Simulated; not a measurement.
**Sc2CrC3: from a guess to a relaxed structure**

Where does this trial cell of Sc2CrC3 go when cell and atoms are let free?

Computed with an electronic-structure code (DFT PBE, scalar-relativistic, plane waves, PAW, unless a step's input says otherwise).

## 1. Starting point

The structure is tetragonal, space group P4/mmm (No. 123). The conventional cell has a = 4.451 Å, b = 4.451 Å, c = 4.898 Å, α = 90.00°, β = 90.00°, γ = 90.00°. Around Sc (site symmetry 4/mmm) lie 2 C at 2.45 Å. Sc (site symmetry 4/mmm) is surrounded by 4 C at 2.23 Å and 2 Cr at 2.45 Å. Around Cr (site symmetry 4/mmm) lie 2 Sc at 2.45 Å. Around C (site symmetry mmm) lie 2 Sc at 2.23 Å and 2 C at 2.23 Å. Around C (site symmetry 4/mmm) lie 4 C at 2.23 Å and 2 Sc at 2.45 Å.

Structure file:

```xyz
6
Lattice="4.4510 0.0000 0.0000 0.0000 4.4510 0.0000 0.0000 0.0000 4.8976" Properties=species:S:1:pos:R:3 pbc="T T T"
Sc    0.0000    0.0000    2.4488
Sc    2.2255    2.2255    0.0000
Cr    2.2255    2.2255    2.4488
C     2.2255    0.0000    0.0000
C     0.0000    2.2255    0.0000
C     0.0000    0.0000    0.0000
```

A structure generator made this guess: random cell by space group and Wyckoff sites (P4/mmm, No. 123). The dimensions are guesses.

## 2. The guess as it stands, on a coarse mesh

File input.yaml:

```yaml
crystal:
  lattice:
    - [4.45098655, 0.0, 0.0]
    - [0.0, 4.45098655, 0.0]
    - [0.0, 0.0, 4.89763872]
  atoms:
    - { symbol: Sc, position: [0.0, 0.0, 0.5] }
    - { symbol: Sc, position: [0.5, 0.5, 0.0] }
    - { symbol: Cr, position: [0.5, 0.5, 0.5], spin: 3.0 }
    - { symbol: C, position: [0.5, 0.0, 0.0] }
    - { symbol: C, position: [0.0, 0.5, 0.0] }
    - { symbol: C, position: [0.0, 0.0, 0.0] }
basis:
  ecutwfc: 420
kpoints:
  mp_grid: { grid: [4, 4, 4] }
hamiltonian:
  xc: pbe
scf:
  occupations: { method: gaussian, width: 0.1 }
  lower_state_search: "off"
output:
  forces: true
  stress: true
  eigenvalues: true
  populations: true
magnetization:
  spin_polarized: true
```

On the command line:

```bash
$ dft run input.yaml --threads 1 --pin off --max-ram 2560MiB --backend cpu --events-out ev --progress --plain --runs-dir out
```

Output (excerpt; [...] marks lines left out):

```text
[...]
SCF converged after 16 iterations
Magnetization: 4.1933 μB (26.0967 up, 21.9033 down)
Absolute magnetization: 5.1739 μB (∫|ρ↑−ρ↓|, with the PAW one-centre terms)
Spin contamination: 0.5117 ħ² per cell (⟨S²⟩ above its minimum at these occupations)
Per-site moments (μB) at R_I (Å): [(0.08907415377367553, 1.0101379860000002), (0.0090899545675959, 0.9180159759375), (3.572756767104141, 1.0101379860000002), (-0.17661246192307187, 0.9180159759375), (-0.17661246192307187, 0.9180159759375), (0.006218204287425102, 0.9180159759375)]
Free energy (F): -8391.008534 eV
[...]
E sigma→0 (E₀):  -8390.997382 eV
Entropy (-TS):   -0.022304 eV (-3.717 meV/atom)
Fermi energy:    8.435951 eV
[...]
--- Forces (eV/Å), atoms counted from 1 ---
  atom   1  Sc     0.00000000     0.00000000     0.00000000
  atom   2  Sc     0.00000000     0.00000000     0.00000000
  atom   3  Cr     0.00000000     0.00000000     0.00000000
  atom   4  C     -0.00000000     0.00000000     0.00000000
  atom   5  C      0.00000000    -0.00000000     0.00000000
  atom   6  C     -0.00000000    -0.00000000     0.00000000
[...]
--- Stress (GPa, compression-positive) ---
       -9.225355       0.000000       0.000000
        0.000000      -9.225355       0.000000
        0.000000       0.000000      -4.757835
  P = ⅓ Tr σ = -7.7362 GPa (-77.362 kbar)
--- Band table (eV; the first three rows and the last of 36) ---
[...]
--- Löwdin populations: 6 sites ---
  site symbol       q [e]    m [muB]
     0     Sc     10.1628     0.2190
     1     Sc     10.4194     0.0572
     2     Cr     13.7177     4.3437
     3      C      4.5483    -0.2493
     4      C      4.5483    -0.2493
     5      C      4.3857     0.0170
  spilling = 0.004539 (of n_electrons = 48.000000)
```

Run time: 23 s. Hardware: 1 thread of AMD EPYC (Zen 3), shared host; peak memory 0.45 GiB.

By site:

| atom | moment in the atom's sphere (μB) | Löwdin electrons |
| --- | --- | --- |
| Sc1 | 0.09 | 10.16 |
| Sc2 | 0.01 | 10.42 |
| Cr3 | 3.57 | 13.72 |
| C4 | -0.18 | 4.55 |
| C5 | -0.18 | 4.55 |
| C6 | 0.01 | 4.39 |

The Löwdin counts miss 0.22 of the 48 electrons, which the atomic orbitals do not span, so they are no charges.

The probe gives pressure -7.7 GPa, largest force 0.00 eV/Å, gap on this mesh none (metal). A cheap, loose relaxation comes first.

## 3. A loose first relaxation

Changes to input.yaml since step 2:

```diff
@@ -28 +28,6 @@
   spin_polarized: true
+relax:
+  adjacent_minimum: "off"
+  f_tol: 0.04
+  max_steps: 70
+  cell: { stress_tol: 0.4 }
```

On the command line:

```bash
$ dft run input.yaml --threads 1 --pin off --max-ram 2560MiB --backend cpu --events-out ev --progress --plain --runs-dir out
```

Output (excerpt; [...] marks lines left out):

```text
Warning: RAYON_NUM_THREADS=1 ignored (pool sized by the plan → 1); use --threads N
[...]
Pseudopotentials: kind: paw
Pseudopotential: Sc, paw, valence charge 11, recommended cutoff 420 eV (normal), Sc.paw
Pseudopotential: Cr, paw, valence charge 14, recommended cutoff 420 eV (normal), Cr.paw
Pseudopotential: C, paw, valence charge 4, recommended cutoff 420 eV (normal), C.paw
Functional definition: PBE
[...]
Crystal: 6 atoms, lattice volume = 97.028 Å³
Basis set: ecut = 420 eV, 1921 PW (Γ), exchange–correlation on 60×60×72 points (8 copies of the dense FFT grid, shifted against one another)
Bands: 32, of which v1, the nominal top of the filled ones, is band 24 counted from 1 (23 counted from 0)
Symmetry: 16 space group operations
Space group: P4/mmm (ITA 123), of the structure as read, at distance tolerance 4.6e-5 Å
[...]
  F+E_penalty+E_count = -8391.27080067 eV   max|allowed force component| = 5.438e-28 eV/Å   (the final SCF, on the basis selected at the relaxed cell)
  cell:  # Å, volume = 87.9319 Å³
    - [4.279811703761516, -1.8655074927082713e-34, 0.0]
    - [-1.8655074927082713e-34, 4.279811703761516, 0.0]
    - [0.0, 0.0, 4.800617974862388]
  atoms:
    - { symbol: Sc, position: [8.828264792738921e-33, -5.1939876186172435e-34, 0.5000000000000001] }
    - { symbol: Sc, position: [0.5, 0.5, 0.0] }
    - { symbol: Cr, position: [0.5, 0.5, 0.5000000000000001] }
    - { symbol: C, position: [0.5, -1.7311414035501953e-34, 0.0] }
    - { symbol: C, position: [-2.5969726815098714e-33, 0.5, 0.0] }
    - { symbol: C, position: [-1.731916089504349e-34, 1.7317048115168525e-34, 0.0] }
--- Löwdin populations: 6 sites ---
  site symbol       q [e]    m [muB]
     0     Sc     10.2128     0.1928
     1     Sc     10.4883     0.0599
     2     Cr     13.7079     4.2297
     3      C      4.5161    -0.2398
     4      C      4.5161    -0.2398
     5      C      4.3597     0.0102
  spilling = 0.004147 (of n_electrons = 48.000000)
```

Wall time 53 s (1 thread of AMD EPYC (Zen 3), shared host); peak memory 0.47 GiB.

Step by step:

| step | energy from step 1 (eV/cell) | largest force component (eV/Å) | pressure (GPa) | volume (Å³) |
| --- | --- | --- | --- | --- |
| 1 | 0.0000 | 0.0000 | -7.74 | 97.03 |
| 2 | -0.2683 | 0.0000 | 0.57 | 87.32 |
| 3 | -0.2689 | 0.0000 | -0.13 | 87.93 |
| 4 | -0.2623 | 0.0000 | -0.23 | 87.93 |

Step 1 is the start. Step 4 repeats the geometry before it on a plane-wave basis chosen anew for that cell, so its energy need not be comparable with the rows above.

|  | before | after | change |
| --- | --- | --- | --- |
| a (Å) | 4.451 | 4.280 | -3.8 % |
| b (Å) | 4.451 | 4.280 | -3.8 % |
| c (Å) | 4.898 | 4.801 | -2.0 % |
| volume (Å³/atom) | 16.17 | 14.66 | -9.4 % |
| shortest distance (Å) | 2.225 | 2.140 | -3.8 % |
| space group (0.01 Å) | P4/mmm | P4/mmm | same |

The run keeps the 16 symmetry operations of the start, so it could not have lowered the symmetry.

Site by site:

| atom | moment in the atom's sphere (μB) | Löwdin electrons |
| --- | --- | --- |
| Sc1 | 0.08 | 10.21 |
| Sc2 | 0.01 | 10.49 |
| Cr3 | 3.46 | 13.71 |
| C4 | -0.17 | 4.52 |
| C5 | -0.17 | 4.52 |
| C6 | 0.00 | 4.36 |

The Löwdin counts miss 0.20 of the 48 electrons, which the atomic orbitals do not span, so they are no charges.

## 4. Relaxation on the finer mesh

The end of the coarse run is made exact in the group found at a tolerance of 0.06 Å and reduced to its primitive cell.

File input.yaml:

```yaml
crystal:
  lattice:
    - [4.2798117038, 0.0, 0.0]
    - [0.0, 4.2798117038, 0.0]
    - [0.0, 0.0, 4.8006179749]
  atoms:
    - { symbol: Sc, position: [0.0, 0.0, 0.5] }
    - { symbol: Sc, position: [0.5, 0.5, 0.0] }
    - { symbol: Cr, position: [0.5, 0.5, 0.5], spin: 3.81 }
    - { symbol: C, position: [0.5, 0.0, 0.0], spin: -0.19 }
    - { symbol: C, position: [0.0, 0.5, 0.0], spin: -0.19 }
    - { symbol: C, position: [0.0, 0.0, 0.0] }
basis:
  ecutwfc: 420
kpoints:
  mp_grid: { grid: [10, 10, 8] }
hamiltonian:
  xc: pbe
scf:
  occupations: { method: gaussian, width: 0.1 }
output:
  forces: true
  stress: true
  eigenvalues: true
  populations: true
magnetization:
  spin_polarized: true
relax:
  adjacent_minimum: "off"
  f_tol: 0.01
  max_steps: 80
  cell: { stress_tol: 0.05 }
```

On the command line:

```bash
$ dft run input.yaml --threads 1 --pin off --max-ram 2560MiB --backend cpu --events-out ev --progress --plain --runs-dir out
```

Output (excerpt; [...] marks lines left out):

```text
Warning: RAYON_NUM_THREADS=1 ignored (pool sized by the plan → 1); use --threads N
[...]
[... 5 set-up lines as earlier in the session ...]
[...]
Crystal: 6 atoms, lattice volume = 87.932 Å³
Basis set: ecut = 420 eV, 1697 PW (Γ), exchange–correlation on 60×60×72 points (8 copies of the dense FFT grid, shifted against one another)
Bands: 33, of which v1, the nominal top of the filled ones, is band 24 counted from 1 (23 counted from 0)
[... 1 set-up line as earlier in the session ...]
Space group: P4/mmm (ITA 123), of the structure as read, at distance tolerance 4.4e-5 Å
[...]
  F+E_penalty+E_count = -8391.10218318 eV   max|allowed force component| = 1.069e-29 eV/Å   (the final SCF, on the basis selected at the relaxed cell)
  cell:  # Å, volume = 87.5443 Å³
    - [4.283038941368669, -5.792504044386381e-36, 0.0]
    - [-5.792504044386381e-36, 4.283038941368669, 0.0]
    - [0.0, 0.0, 4.772256185317799]
  atoms:
    - { symbol: Sc, position: [8.055786491495808e-35, 9.613110371713375e-39, 0.5] }
    - { symbol: Sc, position: [0.5, 0.5, 0.0] }
    - { symbol: Cr, position: [0.5, 0.5, 0.5] }
    - { symbol: C, position: [0.5, -1.1251459039349667e-35, 0.0] }
    - { symbol: C, position: [-4.864783168679636e-35, 0.5, 0.0] }
    - { symbol: C, position: [4.120453765612687e-35, 5.623669567452324e-36, 0.0] }
--- Löwdin populations: 6 sites ---
  site symbol       q [e]    m [muB]
     0     Sc     10.2121     0.2243
     1     Sc     10.4857     0.0668
     2     Cr     13.7013     4.1883
     3      C      4.5220    -0.2221
     4      C      4.5220    -0.2221
     5      C      4.3535    -0.0071
  spilling = 0.004236 (of n_electrons = 48.000000)
```

Run time: 5.3 min. Hardware: 1 thread of AMD EPYC (Zen 3), shared host; peak memory 0.75 GiB.

The steps of the relaxation:

| step | E - E(step 1) (eV/cell) | largest force component (eV/Å) | pressure (GPa) | volume (Å³) |
| --- | --- | --- | --- | --- |
| 1 | 0.0000 | 0.0000 | -0.28 | 87.93 |
| 2 | -0.0013 | 0.0000 | -0.09 | 87.69 |
| 3 | -0.0018 | 0.0000 | 0.00 | 87.54 |
| 4 | -0.0015 | 0.0000 | -0.01 | 87.54 |

Step 1 is the start. Step 4 repeats the geometry before it on a plane-wave basis chosen anew for that cell, so its energy need not be comparable with the rows above.

|  | before | after | change |
| --- | --- | --- | --- |
| a (Å) | 4.280 | 4.283 | +0.1 % |
| b (Å) | 4.280 | 4.283 | +0.1 % |
| c (Å) | 4.801 | 4.772 | -0.6 % |
| volume (Å³/atom) | 14.66 | 14.59 | -0.4 % |
| shortest distance (Å) | 2.140 | 2.142 | +0.1 % |
| space group (0.01 Å) | P4/mmm | P4/mmm | same |

Forces and stress were held to the start's 16 operations: a distortion of lower symmetry was not tested.

Site by site:

| atom | moment in the atom's sphere (μB) | Löwdin electrons |
| --- | --- | --- |
| Sc1 | 0.09 | 10.21 |
| Sc2 | 0.01 | 10.49 |
| Cr3 | 3.42 | 13.70 |
| C4 | -0.16 | 4.52 |
| C5 | -0.16 | 4.52 |
| C6 | -0.01 | 4.35 |

The Löwdin counts miss 0.20 of the 48 electrons, which the atomic orbitals do not span, so they are no charges.

## 5. Summary of results

```
                              quantity                                                                      value
symmetry at the end (tolerance 0.05 Å)                                               space group P4/mmm (No. 123)
                     conventional cell  a = 4.283 Å, b = 4.283 Å, c = 4.772 Å, α = 90.00°, β = 90.00°, γ = 90.00°
                                volume                                                              14.59 Å³/atom
              energy over the elements                                                              +1.85 eV/atom
                       gap on the mesh                                                               none (metal)
                          total moment                                                               4.08 μB/cell
```

In words: The space group P4/mmm (No. 123) is kept, and the volume per atom shrinks by 9.8 % from the first guess. With a positive formation energy it can't be a ground state. No finished test with a distortion of lower symmetry is shown, so the end may be a saddle point. Other magnetic orders were not searched.
